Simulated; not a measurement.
# Cs3Ti: one candidate structure, part 2 of 3

Aim: relax Cs3Ti from this start, ReO3 type (Pm-3m, No. 221), and see where it ends.

DFT PBE, scalar-relativistic, plane waves, PAW.

### Step 3. Relaxing cell and atoms

input.yaml reads:

```yaml
crystal:
  lattice:
    - [5.7551598481, 0.0, 0.0]
    - [0.0, 5.7551598481, 0.0]
    - [0.0, 0.0, 5.7551598481]
  atoms:
    - { symbol: Cs, position: [0.5, 0.0, 0.0] }
    - { symbol: Cs, position: [0.0, 0.5, 0.0] }
    - { symbol: Cs, position: [0.0, 0.0, 0.5] }
    - { symbol: Ti, position: [0.0, 0.0, 0.0] }
basis:
  ecutwfc: 420
kpoints:
  mp_grid: { grid: [8, 8, 8] }
hamiltonian:
  xc: pbe
scf:
  occupations: { method: gaussian, width: 0.1 }
output:
  forces: true
  stress: true
  eigenvalues: true
  write_density: true
  write_potential: true
  elf: true
  volumetric_format: npy
relax:
  adjacent_minimum: "off"
  f_tol: 0.01
  max_steps: 80
  cell: { stress_tol: 0.05 }
```

Started as:

```sh
$ dft run input.yaml --threads 1 --pin off --max-ram 2560MiB --backend cpu --events-out ev --progress --plain --runs-dir out
```

Output:

```text
Warning: RAYON_NUM_THREADS=1 ignored (pool sized by the plan → 1); use --threads N
Engine: dft, aarch64-unknown-linux-gnu
Pseudopotentials: kind: paw
Pseudopotential: Cs, paw, valence charge 9, recommended cutoff 420 eV (normal), Cs.paw
Pseudopotential: Ti, paw, valence charge 12, recommended cutoff 420 eV (normal), Ti.paw
Functional definition: PBE
  parameter kappa = 0.804
  parameter beta = 0.06672455060314922
  exchange = pbe_x(kappa = kappa, mu = beta*pi^2/3)
  correlation = pbe_c(beta = beta)
Crystal: 4 atoms, lattice volume = 190.622 Å³
Basis set: ecut = 420 eV, 3743 PW (Γ), exchange–correlation on 80×80×80 points (8 copies of the dense FFT grid, shifted against one another)
Bands: 24, of which v1, the nominal top of the filled ones, is band 20 counted from 1 (19 counted from 0)
Symmetry: 48 space group operations
Space group: Pm-3m (ITA 221), of the structure as read, at distance tolerance 5.8e-5 Å
k-points: 35 of 512
Non-local potential: Cs, projectors of the file, l = 0: 3, l = 1: 2, l = 2: 2, l = 3: 2
Non-local potential: Ti, projectors of the file, l = 0: 3, l = 1: 2, l = 2: 3, l = 3: 1
PAW form: soft (Blöchl's): semilocal exchange-correlation on the pseudo side does not see the compensation charge
PAW one-centre angular grid: Cs, 194 points (default); XC on 64 Gauss nodes
PAW one-centre angular grid: Ti, 590 points (default); XC on 64 Gauss nodes
Initial density: superposition of atomic densities (neutral atoms: chi_scale 0, normalization atom), corrected by the library's trained network
Initial wavefunctions: pseudopotential atomic-orbital guess
Functional: x = pbe(κ = 0.804, μ = 0.2195149727645171), c = pbe(β = 0.06672455060314922)
SCF iter   1: F=—  HF=-19507.813142 eV  |F-HF|=—  |Δ(HF+E_count)|=         —  Δρ=6.47e-2  dr2=2.59e1  ethr=1.77e-3  ⟨swp⟩=7.2  Hψ=4676  notcnv=0
preconditioner: auto → LDOS  [metal: Δε(μ)=0.015 eV  Ē_g=8.732 eV  σ=0.100 eV  W_gap=0.09  n_scr=26 (ndim 8)  ℏωp=13.4 eV  f_vac=0.204  D(μ)=9.01/eV (n_scr^D=80)  β→1.0]
SCF iter   2: F=—  HF=-19505.103955 eV  |F-HF|=—  |Δ(HF+E_count)|=    2.71e0  Δρ=3.31e-2  dr2=1.87e0  ethr=1.77e-3  ⟨swp⟩=4.8  Hψ=2376  notcnv=0
SCF iter   3: F=—  HF=-19505.223451 eV  |F-HF|=—  |Δ(HF+E_count)|=   1.19e-1  Δρ=2.21e-2  dr2=2.15e0  ethr=1.77e-3  ⟨swp⟩=3.6  Hψ=2009  notcnv=0
SCF iter   4: F=—  HF=-19505.115777 eV  |F-HF|=—  |Δ(HF+E_count)|=   1.08e-1  Δρ=4.45e-3  dr2=1.04e-1  ethr=1.77e-3  ⟨swp⟩=3.0  Hψ=1320  notcnv=0
SCF iter   5: F=—  HF=-19505.115685 eV  |F-HF|=—  |Δ(HF+E_count)|=   9.24e-5  Δρ=9.86e-4  dr2=3.36e-3  ethr=2.65e-4  ⟨swp⟩=1.9  Hψ=969  notcnv=0
SCF iter   6: F=—  HF=-19505.118607 eV  |F-HF|=—  |Δ(HF+E_count)|=   2.92e-3  Δρ=7.66e-4  dr2=2.91e-3  ethr=8.62e-6  ⟨swp⟩=2.1  Hψ=1007  notcnv=0
SCF iter   7: F=—  HF=-19505.118720 eV  |F-HF|=—  |Δ(HF+E_count)|=   1.13e-4  Δρ=2.28e-4  dr2=1.88e-4  ethr=7.47e-6  ⟨swp⟩=1.6  Hψ=875  notcnv=0
SCF iter   8: F=—  HF=-19505.118738 eV  |F-HF|=—  |Δ(HF+E_count)|=   1.81e-5  Δρ=5.64e-5  dr2=1.04e-5  ethr=4.83e-7  ⟨swp⟩=2.0  Hψ=962  notcnv=0
SCF iter   9: F=—  HF=-19505.118691 eV  |F-HF|=—  |Δ(HF+E_count)|=   4.74e-5  Δρ=1.23e-5  dr2=3.03e-7  ethr=2.68e-8  ⟨swp⟩=2.2  Hψ=1372  notcnv=0
SCF iter  10: F=-19505.118691 eV  HF=-19505.118691 eV  |F-HF|=5.29e-9  |Δ(HF+E_count)|=   2.07e-7  Δρ=1.77e-6  dr2=1.41e-8  ethr=2.56e-10  ⟨swp⟩=12.7  Hψ=6918  notcnv=0
SCF 1 converged in 10 iterations: F = -19505.118691 eV  dr2 = 1.41e-8
relax step   1: F+E_penalty+E_count = -19505.11869131 eV  Δ(F+E_penalty+E_count) = +0.000e0 eV  max|allowed force component| = 1.755e-29 eV/Å  Δτ_max = 0.0000 Å  P = +4.207 GPa  Ω = 190.622 Å³  (10 SCF iters, dr2 threshold 1.00e-7 eV, accepted)
Crystal: 4 atoms, lattice volume = 219.881 Å³
Basis set: ecut = 420 eV, 4337 PW (Γ), exchange–correlation on 80×80×80 points (8 copies of the dense FFT grid, shifted against one another)
Initial density: handed on by an earlier stage of this run
Initial wavefunctions: those handed on with the density
SCF iter   1: F=—  HF=-19506.135165 eV  |F-HF|=—  |Δ(HF+E_count)|=         —  Δρ=3.11e-2  dr2=6.65e0  ethr=3.10e-3  ⟨swp⟩=6.8  Hψ=4152  notcnv=0
preconditioner: auto → LDOS  [metal: Δε(μ)=0.006 eV  Ē_g=8.310 eV  σ=0.100 eV  W_gap=0.04  n_scr=26 (ndim 8)  ℏωp=12.5 eV  f_vac=0.184  D(μ)=13.23/eV (n_scr^D=146)  β→1.0]
SCF iter   2: F=—  HF=-19505.699171 eV  |F-HF|=—  |Δ(HF+E_count)|=   4.36e-1  Δρ=8.99e-3  dr2=5.71e-1  ethr=3.10e-3  ⟨swp⟩=3.0  Hψ=1408  notcnv=0
SCF iter   3: F=—  HF=-19505.730552 eV  |F-HF|=—  |Δ(HF+E_count)|=   3.14e-2  Δρ=9.52e-3  dr2=4.38e-1  ethr=1.47e-3  ⟨swp⟩=2.0  Hψ=1025  notcnv=0
SCF iter   4: F=—  HF=-19505.715545 eV  |F-HF|=—  |Δ(HF+E_count)|=   1.50e-2  Δρ=2.18e-3  dr2=1.07e-2  ethr=1.12e-3  ⟨swp⟩=2.6  Hψ=1111  notcnv=0
SCF iter   5: F=—  HF=-19505.720372 eV  |F-HF|=—  |Δ(HF+E_count)|=   4.83e-3  Δρ=2.56e-4  dr2=3.00e-4  ethr=2.75e-5  ⟨swp⟩=2.3  Hψ=1537  notcnv=0
SCF iter   6: F=—  HF=-19505.720804 eV  |F-HF|=—  |Δ(HF+E_count)|=   4.32e-4  Δρ=1.20e-4  dr2=9.33e-5  ethr=7.68e-7  ⟨swp⟩=2.3  Hψ=1161  notcnv=0
SCF iter   7: F=—  HF=-19505.720848 eV  |F-HF|=—  |Δ(HF+E_count)|=   4.37e-5  Δρ=6.32e-5  dr2=2.19e-5  ethr=2.39e-7  ⟨swp⟩=2.0  Hψ=985  notcnv=0
SCF iter   8: F=—  HF=-19505.720850 eV  |F-HF|=—  |Δ(HF+E_count)|=   2.34e-6  Δρ=1.87e-5  dr2=1.18e-6  ethr=5.62e-8  ⟨swp⟩=3.0  Hψ=1643  notcnv=0
SCF iter   9: F=—  HF=-19505.720852 eV  |F-HF|=—  |Δ(HF+E_count)|=   1.62e-6  Δρ=1.22e-5  dr2=5.14e-7  ethr=1.03e-9  ⟨swp⟩=12.7  Hψ=6902  notcnv=0
SCF iter  10: F=-19505.720852 eV  HF=-19505.720852 eV  |F-HF|=1.40e-8  |Δ(HF+E_count)|=   4.48e-8  Δρ=1.54e-6  dr2=1.14e-8  ethr=1.03e-9  ⟨swp⟩=10.0  Hψ=5702  notcnv=0
the search or the solves at the SCF's close seem to have found levels that the self-consistency loop had missed (the run counts 1). By its estimate they hold under 1e-12 electrons; where the run keeps them, the occupations were computed again with them
SCF 2 converged in 10 iterations: F = -19505.720852 eV  dr2 = 1.14e-8
relax step   2: F+E_penalty+E_count = -19505.72085167 eV  Δ(F+E_penalty+E_count) = -6.022e-1 eV  max|allowed force component| = 1.906e-30 eV/Å  Δτ_max = 0.0000 Å  P = +2.565 GPa  Ω = 219.881 Å³  energy of the carried Pulay correction = -3.680e-4 eV  (10 SCF iters, dr2 threshold 4.00e-7 eV, accepted)
Crystal: 4 atoms, lattice volume = 251.991 Å³
Basis set: ecut = 420 eV, 4945 PW (Γ), exchange–correlation on 80×80×80 points (8 copies of the dense FFT grid, shifted against one another)
SCF iter   1: F=—  HF=-19506.426018 eV  |F-HF|=—  |Δ(HF+E_count)|=         —  Δρ=2.61e-2  dr2=5.38e0  ethr=3.10e-3  ⟨swp⟩=6.6  Hψ=4100  notcnv=0
preconditioner: auto → LDOS  [metal: Δε(μ)=0.005 eV  Ē_g=8.203 eV  σ=0.100 eV  W_gap=0.03  n_scr=32 (ndim 8)  ℏωp=11.7 eV  f_vac=0.231  D(μ)=15.69/eV (n_scr^D=170)  β→1.0]
SCF iter   2: F=—  HF=-19506.110156 eV  |F-HF|=—  |Δ(HF+E_count)|=   3.16e-1  Δρ=1.01e-2  dr2=9.01e-1  ethr=3.10e-3  ⟨swp⟩=2.3  Hψ=1288  notcnv=0
SCF iter   3: F=—  HF=-19506.129216 eV  |F-HF|=—  |Δ(HF+E_count)|=   1.91e-2  Δρ=8.44e-3  dr2=4.34e-1  ethr=2.31e-3  ⟨swp⟩=2.0  Hψ=961  notcnv=0
SCF iter   4: F=—  HF=-19506.116852 eV  |F-HF|=—  |Δ(HF+E_count)|=   1.24e-2  Δρ=3.17e-3  dr2=4.12e-2  ethr=1.11e-3  ⟨swp⟩=2.5  Hψ=1137  notcnv=0
SCF iter   5: F=—  HF=-19506.117919 eV  |F-HF|=—  |Δ(HF+E_count)|=   1.07e-3  Δρ=8.22e-4  dr2=4.18e-3  ethr=1.06e-4  ⟨swp⟩=2.0  Hψ=1053  notcnv=0
SCF iter   6: F=—  HF=-19506.118392 eV  |F-HF|=—  |Δ(HF+E_count)|=   4.73e-4  Δρ=1.52e-4  dr2=9.01e-5  ethr=1.07e-5  ⟨swp⟩=1.9  Hψ=954  notcnv=0
SCF iter   7: F=—  HF=-19506.118716 eV  |F-HF|=—  |Δ(HF+E_count)|=   3.25e-4  Δρ=7.82e-5  dr2=2.39e-5  ethr=2.31e-7  ⟨swp⟩=2.1  Hψ=1329  notcnv=0
SCF iter   8: F=—  HF=-19506.118720 eV  |F-HF|=—  |Δ(HF+E_count)|=   3.59e-6  Δρ=2.26e-5  dr2=2.89e-6  ethr=6.14e-8  ⟨swp⟩=2.5  Hψ=1408  notcnv=0
SCF iter   9: F=—  HF=-19506.118721 eV  |F-HF|=—  |Δ(HF+E_count)|=   1.29e-6  Δρ=1.66e-5  dr2=1.13e-6  ethr=1.03e-9  ⟨swp⟩=13.8  Hψ=7259  notcnv=0
SCF iter  10: F=-19506.118721 eV  HF=-19506.118721 eV  |F-HF|=2.97e-8  |Δ(HF+E_count)|=   6.13e-8  Δρ=2.19e-6  dr2=2.00e-8  ethr=1.03e-9  ⟨swp⟩=8.1  Hψ=6249  notcnv=0
SCF 3 converged in 10 iterations: F = -19506.118721 eV  dr2 = 2.00e-8
relax step   3: F+E_penalty+E_count = -19506.11872133 eV  Δ(F+E_penalty+E_count) = -3.979e-1 eV  max|allowed force component| = 1.545e-30 eV/Å  Δτ_max = 0.0000 Å  P = +1.486 GPa  Ω = 251.991 Å³  energy of the carried Pulay correction = -7.164e-4 eV  (10 SCF iters, dr2 threshold 4.00e-7 eV, accepted)
[... from here on, the SCF cycles and remarks between the steps are left out ...]
relax step   4: F+E_penalty+E_count = -19506.35102555 eV  Δ(F+E_penalty+E_count) = -2.323e-1 eV  max|allowed force component| = 1.009e-30 eV/Å  Δτ_max = 0.0000 Å  P = +0.672 GPa  Ω = 287.085 Å³  energy of the carried Pulay correction = -1.045e-3 eV  (10 SCF iters, dr2 threshold 4.00e-7 eV, accepted)
relax step   5: F+E_penalty+E_count = -19506.41585383 eV  Δ(F+E_penalty+E_count) = -6.483e-2 eV  max|allowed force component| = 3.205e-30 eV/Å  Δτ_max = 0.0000 Å  P = -0.117 GPa  Ω = 324.244 Å³  energy of the carried Pulay correction = -1.345e-3 eV  (10 SCF iters, dr2 threshold 4.00e-7 eV, accepted)
relax step   6: F+E_penalty+E_count = -19506.41781407 eV  Δ(F+E_penalty+E_count) = -1.960e-3 eV  max|allowed force component| = 2.209e-28 eV/Å  Δτ_max = 0.0000 Å  P = +0.016 GPa  Ω = 318.140 Å³  energy of the carried Pulay correction = -1.299e-3 eV  (9 SCF iters, dr2 threshold 3.42e-8 eV, accepted)
relax step   7: F+E_penalty+E_count = -19506.56535180 eV  Δ(F+E_penalty+E_count) = -1.475e-1 eV  max|allowed force component| = 3.719e-30 eV/Å  Δτ_max = 0.0000 Å  P = +0.699 GPa  Ω = 318.140 Å³  stress off target by 6.99e-1 GPa  SCF on the basis re-selected at this cell (its energy is not comparable with the rows above)  (13 SCF iters)
relax step   8: F+E_penalty+E_count = -19506.67111373 eV  Δ(F+E_penalty+E_count) = -1.058e-1 eV  max|allowed force component| = 7.921e-30 eV/Å  Δτ_max = 0.0000 Å  P = +0.511 GPa  Ω = 346.393 Å³  energy of the carried Pulay correction = -2.919e-4 eV  (10 SCF iters, dr2 threshold 4.00e-7 eV, accepted)
relax step   9: F+E_penalty+E_count = -19506.77338325 eV  Δ(F+E_penalty+E_count) = -1.023e-1 eV  max|allowed force component| = 2.067e-29 eV/Å  Δτ_max = 0.0000 Å  P = +0.256 GPa  Ω = 389.588 Å³  energy of the carried Pulay correction = -7.634e-4 eV  (12 SCF iters, dr2 threshold 4.00e-7 eV, accepted)
relax step  10: F+E_penalty+E_count = -19506.80980661 eV  Δ(F+E_penalty+E_count) = -3.642e-2 eV  max|allowed force component| = 1.529e-30 eV/Å  Δτ_max = 0.0000 Å  P = -0.004 GPa  Ω = 436.232 Å³  energy of the carried Pulay correction = -1.184e-3 eV  (11 SCF iters, dr2 threshold 1.64e-7 eV, accepted)
relax step  11: F+E_penalty+E_count = -19506.82582348 eV  Δ(F+E_penalty+E_count) = -1.602e-2 eV  max|allowed force component| = 6.594e-30 eV/Å  Δτ_max = 0.0000 Å  P = +0.078 GPa  Ω = 436.232 Å³  stress off target by 7.77e-2 GPa  SCF on the basis re-selected at this cell (its energy is not comparable with the rows above)  (13 SCF iters)
relax step  12: F+E_penalty+E_count = -19506.83033400 eV  Δ(F+E_penalty+E_count) = -4.511e-3 eV  max|allowed force component| = 8.037e-30 eV/Å  Δτ_max = 0.0000 Å  P = +0.030 GPa  Ω = 449.944 Å³  energy of the carried Pulay correction = -6.783e-5 eV  (11 SCF iters, dr2 threshold 1.51e-8 eV, accepted)
relax step  13: F+E_penalty+E_count = -19506.83110227 eV  Δ(F+E_penalty+E_count) = -7.683e-4 eV  max|allowed force component| = 5.128e-30 eV/Å  Δτ_max = 0.0000 Å  P = +0.000 GPa  Ω = 458.951 Å³  energy of the carried Pulay correction = -1.405e-4 eV  (13 SCF iters, accepted)
iter 1 solved again at ethr=1.23e-6 eV; its pass at ethr=3.10e-3 eV (dr2=4.80e-4 eV) is discarded
SCF iter   1: F=—  HF=-19506.827491 eV  |F-HF|=—  |Δ(HF+E_count)|=         —  Δρ=2.13e-4  dr2=7.04e-4  ethr=1.23e-6  ⟨swp⟩=3.5  Hψ=6733  notcnv=0
preconditioner: auto → LDOS  [metal: Δε(μ)=0.001 eV  Ē_g=7.889 eV  σ=0.100 eV  W_gap=0.00  n_scr=32 (ndim 8)  ℏωp=8.7 eV  f_vac=0.298  D(μ)=41.36/eV (n_scr^D=484)  β→1.0]
SCF iter   2: F=—  HF=-19506.831103 eV  |F-HF|=—  |Δ(HF+E_count)|=   3.61e-3  Δρ=1.41e-4  dr2=2.64e-4  ethr=1.23e-6  ⟨swp⟩=2.4  Hψ=1033  notcnv=0
SCF iter   3: F=—  HF=-19506.831092 eV  |F-HF|=—  |Δ(HF+E_count)|=   1.12e-5  Δρ=6.31e-5  dr2=6.84e-5  ethr=6.76e-7  ⟨swp⟩=1.0  Hψ=840  notcnv=0
SCF iter   4: F=—  HF=-19506.831060 eV  |F-HF|=—  |Δ(HF+E_count)|=   3.12e-5  Δρ=4.93e-5  dr2=3.95e-5  ethr=1.76e-7  ⟨swp⟩=1.0  Hψ=840  notcnv=0
SCF iter   5: F=—  HF=-19506.831065 eV  |F-HF|=—  |Δ(HF+E_count)|=   4.06e-6  Δρ=3.16e-5  dr2=1.69e-5  ethr=1.01e-7  ⟨swp⟩=1.0  Hψ=840  notcnv=0
SCF iter   6: F=—  HF=-19506.831066 eV  |F-HF|=—  |Δ(HF+E_count)|=   1.74e-6  Δρ=4.31e-6  dr2=2.94e-7  ethr=4.34e-8  ⟨swp⟩=1.5  Hψ=864  notcnv=0
SCF iter   7: F=—  HF=-19506.831161 eV  |F-HF|=—  |Δ(HF+E_count)|=   9.47e-5  Δρ=6.18e-6  dr2=5.78e-7  ethr=7.55e-10  ⟨swp⟩=2.3  Hψ=1053  notcnv=0
SCF iter   8: F=—  HF=-19506.831161 eV  |F-HF|=—  |Δ(HF+E_count)|=   7.92e-9  Δρ=4.45e-6  dr2=3.33e-7  ethr=7.55e-10  ⟨swp⟩=1.0  Hψ=840  notcnv=0
SCF iter   9: F=—  HF=-19506.831161 eV  |F-HF|=—  |Δ(HF+E_count)|=   8.28e-9  Δρ=1.00e-6  dr2=2.37e-8  ethr=7.55e-10  ⟨swp⟩=2.0  Hψ=889  notcnv=0
SCF iter  10: F=—  HF=-19506.831161 eV  |F-HF|=—  |Δ(HF+E_count)|=  9.31e-10  Δρ=2.27e-7  dr2=4.48e-10  ethr=6.08e-11  ⟨swp⟩=2.0  Hψ=951  notcnv=0
SCF iter  11: F=—  HF=-19506.831161 eV  |F-HF|=—  |Δ(HF+E_count)|=  3.57e-10  Δρ=1.73e-7  dr2=4.91e-10  ethr=1.15e-12  ⟨swp⟩=3.6  Hψ=1810  notcnv=0
SCF iter  12: F=-19506.831161 eV  HF=-19506.831161 eV  |F-HF|=3.64e-12  |Δ(HF+E_count)|=  1.09e-11  Δρ=6.44e-8  dr2=2.81e-11  ethr=1.00e-12  ⟨swp⟩=6.0  Hψ=4388  notcnv=0
SCF 14 converged in 12 iterations: F = -19506.831161 eV  dr2 = 2.81e-11
relax step  14: F+E_penalty+E_count = -19506.83116102 eV  Δ(F+E_penalty+E_count) = -5.875e-5 eV  max|allowed force component| = 2.090e-29 eV/Å  Δτ_max = 0.0000 Å  P = -0.001 GPa  Ω = 458.951 Å³  stress off target by 8.10e-4 GPa  SCF on the basis re-selected at this cell (its energy is not comparable with the rows above)  (12 SCF iters)
basis re-selected at this cell: Δ(F+E_penalty+E_count) = -5.875e-5 eV, ΔP = -0.001 GPa vs the last step (what re-selecting the basis moved, of the pressure what is left beyond the Pulay correction that the steps carried, after the strain that the cell walked since its last selection, with what the two solves' SCF thresholds leave and, on support functions, any second-order correction that the steps lacked; it is no measure of the basis error at this ecutwfc). This SCF's stress stands 8.10e-4 GPa from its target on what of the cell is left free (relax.cell.stress_tol is 5.00e-2 GPa) and its largest allowed force component is 2.09e-29 eV/Å (relax.f_tol is 1.00e-2 eV/Å): within both
SCF converged after 12 iterations
Free energy (F): -19506.831161 eV
Harris-Foulkes:  -19506.831161 eV  (|F-HF|=3.64e-12)
Internal energy: -19506.624554 eV  (E = F + TS)
E sigma→0 (E₀):  -19506.727857 eV
Entropy (-TS):   -0.206607 eV (-51.652 meV/atom)
Fermi energy:    1.569425 eV
--- Per-component energies (eV) ---
  E_band       = -585.815594
  E_kinetic    = 692.193409
  E_local      = -3532.012691  (includes V_loc(G=0)·N_el)
  E_nonlocal   = 104.247069
  E_hartree    = 1438.024720
  E_xc         = -612.324111
  E_vxc        = -490.548078  (∫ρ·V_xc dr)
  E_paw        = -16249.577722  (= ΣΔE_a)
  E_vpaw       = -235.744925  (= ΣTr[D̂ρ^β])
  E_aug_tail   = 0.000122  (compensation charges beyond the density's cutoff)
  E_ewald      = -1347.175349
  E_smearing   = -0.206607  (= −TS)
  E_closure    = 0.000000  (closes the sum)
  Σ components = -19506.831161   (vs F -19506.831161, Δ=0.00e0)
--- Forces (eV/Å), atoms counted from 1 ---
  atom   1  Cs     0.00000000    -0.00000000     0.00000000
  atom   2  Cs     0.00000000     0.00000000    -0.00000000
  atom   3  Cs     0.00000000     0.00000000     0.00000000
  atom   4  Ti    -0.00000000    -0.00000000     0.00000000
  max |Σ_I F_I| component: 2.58e-29 eV/Å
--- Stress (GPa, compression-positive) ---
       -0.000810      -0.000000      -0.000000
       -0.000000      -0.000810      -0.000000
       -0.000000      -0.000000      -0.000810
  P = ⅓ Tr σ = -0.0008 GPa (-0.008 kbar)
--- Band table (eV; the first three rows and the last of 35) ---
  k-point 0: bands = ["-55.9658", "-32.2545", "-32.2545", "-32.2545", "-21.8652", "-21.8586", "-21.8586", "-8.7542", "-8.7542", "-8.7542", "-8.7138", "-8.7138", "-8.7138", "-8.6254", "-8.6254", "-8.6254", "-0.6508", "1.4915", "1.4915", "1.4915", "1.5609", "1.5609", "1.5629", "2.8211"]
  k-point 1: bands = ["-55.9658", "-32.2545", "-32.2545", "-32.2545", "-21.8650", "-21.8588", "-21.8586", "-8.7522", "-8.7522", "-8.7517", "-8.7144", "-8.7144", "-8.7140", "-8.6301", "-8.6268", "-8.6268", "-0.6062", "1.4938", "1.5063", "1.5063", "1.5419", "1.5642", "1.6078", "2.5702"]
  k-point 2: bands = ["-55.9658", "-32.2545", "-32.2545", "-32.2545", "-21.8644", "-21.8594", "-21.8586", "-8.7470", "-8.7470", "-8.7448", "-8.7164", "-8.7164", "-8.7144", "-8.6422", "-8.6304", "-8.6304", "-0.4878", "1.4712", "1.4993", "1.5441", "1.5441", "1.5719", "1.7300", "2.3056"]
  k-point 34: bands = ["-55.9658", "-32.2545", "-32.2545", "-32.2545", "-21.8606", "-21.8606", "-21.8606", "-8.7646", "-8.7634", "-8.7634", "-8.7634", "-8.6820", "-8.6820", "-8.6820", "-8.6102", "-8.6102", "0.6715", "1.4852", "1.4852", "1.4852", "1.7108", "1.7108", "1.7108", "1.9559"]
--- Relaxed structure (11 steps of the walk, 11 accepted, 3 SCFs on fresh bases) ---
  F+E_penalty+E_count = -19506.83116102 eV   max|allowed force component| = 2.090e-29 eV/Å   (the final SCF, on the basis selected at the relaxed cell)
  cell:  # Å, volume = 458.9509 Å³
    - [7.713569703865766, -6.771850549249075e-33, 4.365441207277735e-33]
    - [-6.0014785714941825e-33, 7.713569703865766, -1.5086451231033347e-33]
    - [7.703719777548947e-34, -9.950638046000719e-34, 7.713569703865766]
  atoms:
    - { symbol: Cs, position: [0.49999999999999994, 6.135140739617411e-34, 1.2270281479236125e-34] }
    - { symbol: Cs, position: [-5.800496699276403e-34, 0.49999999999999994, 7.808360941335898e-35] }
    - { symbol: Cs, position: [-5.354304645484376e-34, -3.2348923899817604e-34, 0.49999999999999994] }
    - { symbol: Ti, position: [9.146937102708698e-34, 3.346440403437834e-35, -1.1154801344818325e-35] }
```

It took 10 min on 1 thread of Arm Neoverse N1, shared host; peak memory 0.75 GiB.

Relaxation path:

| step | energy from step 1 (eV/cell) | largest force component (eV/Å) | pressure (GPa) | volume (Å³) |
| --- | --- | --- | --- | --- |
| 1 | 0.0000 | 0.0000 | 4.21 | 190.62 |
| 2 | -0.6022 | 0.0000 | 2.56 | 219.88 |
| 3 | -1.0000 | 0.0000 | 1.49 | 251.99 |
| 4 | -1.2323 | 0.0000 | 0.67 | 287.08 |
| 5 | -1.2972 | 0.0000 | -0.12 | 324.24 |
| 6 | -1.2991 | 0.0000 | 0.02 | 318.14 |
| 7 | -1.4467 | 0.0000 | 0.70 | 318.14 |
| 8 | -1.5524 | 0.0000 | 0.51 | 346.39 |
| 9 | -1.6547 | 0.0000 | 0.26 | 389.59 |
| 10 | -1.6911 | 0.0000 | 0.00 | 436.23 |
| 11 | -1.7071 | 0.0000 | 0.08 | 436.23 |
| 12 | -1.7116 | 0.0000 | 0.03 | 449.94 |
| 13 | -1.7124 | 0.0000 | 0.00 | 458.95 |
| 14 | -1.7125 | 0.0000 | 0.00 | 458.95 |

Step 1 is the start. Steps 7, 11, 14 each repeat the geometry before them on a plane-wave basis chosen anew, so the energy can jump there without any move.

|  | before | after | change |
| --- | --- | --- | --- |
| a (Å) | 5.755 | 7.714 | +34.0 % |
| b (Å) | 5.755 | 7.714 | +34.0 % |
| c (Å) | 5.755 | 7.714 | +34.0 % |
| volume (Å³/atom) | 47.66 | 114.74 | +140.8 % |
| shortest distance (Å) | 2.878 | 3.857 | +34.0 % |
| space group (0.01 Å) | Pm-3m | Pm-3m | same |

The run keeps the 48 symmetry operations of the start, so it could not have lowered the symmetry.

Density in a lattice plane of the grid's cell (edges 7.71 and 7.71 Å, at 0.000 of the third edge), which holds Cs and Ti.

Values in e/Å³, 12 rows by 12 columns:
```
 2.95  0.61  0.09  0.05  0.16  0.89  1.10  0.89  0.16  0.05  0.09  0.61
 0.12  0.09  0.05  0.03  0.04  0.16  0.29  0.16  0.04  0.03  0.05  0.09
 0.06  0.05  0.03  0.02  0.01  0.02  0.02  0.02  0.01  0.02  0.03  0.05
 0.28  0.16  0.04  0.01  0.01  0.01  0.00  0.01  0.01  0.01  0.04  0.16
 1.07  0.89  0.16  0.02  0.01  0.00  0.00  0.00  0.01  0.02  0.16  0.89
-0.01  1.10  0.29  0.02  0.00  0.00  0.00  0.00  0.00  0.02  0.29  1.10
 1.07  0.89  0.16  0.02  0.01  0.00  0.00  0.00  0.01  0.02  0.16  0.89
 0.28  0.16  0.04  0.01  0.01  0.01  0.00  0.01  0.01  0.01  0.04  0.16
 0.06  0.05  0.03  0.02  0.01  0.02  0.02  0.02  0.01  0.02  0.03  0.05
 0.12  0.09  0.05  0.03  0.04  0.16  0.29  0.16  0.04  0.03  0.05  0.09
 2.95  0.61  0.09  0.05  0.16  0.89  1.10  0.89  0.16  0.05  0.09  0.61
10.36  2.95  0.12  0.06  0.28  1.07 -0.01  1.07  0.28  0.06  0.12  2.95
```
Columns run along the first of these edges and rows up along the second, over one cell in 12 and 12 even steps from the bottom left corner. Atoms in the plane (fractional): Cs at (0.50, 0.00), Cs at (1.00, 0.50), Ti at (0.00, 1.00).

ELF in the same plane.

Ten even steps from '0' (0.00) to '9' (0.89):
```
465112126995259962121156
442123214899999841232124
011244211589998511244211
223454310135553101345432
111223210000100001232211
322111110000000001111122
887420000000000000002478
999851000000000000015899
259983000001110000038995
018984100001110000148981
259983000001110000038995
999851000000000000015899
887420000000000000002478
322111110000000001111122
111223210000100001232211
223454310135553101345432
011244211589998511244211
442123214899999841232124
465112126995259962121156
036112127981018972121163
```
Columns run along the first of these edges and rows up along the second, over one cell in 24 and 20 even steps from the bottom left corner. Atoms in the plane (fractional): Cs at (0.50, 0.00), Cs at (1.00, 0.50), Ti at (0.00, 1.00).

Both are smooth fields of the valence electrons: close to the nuclei they are not physical.

Maxima of ELF outside the ion cores: 0.56 between the atoms, 2.1 Å from Ti.

[end of part 2 of 3]
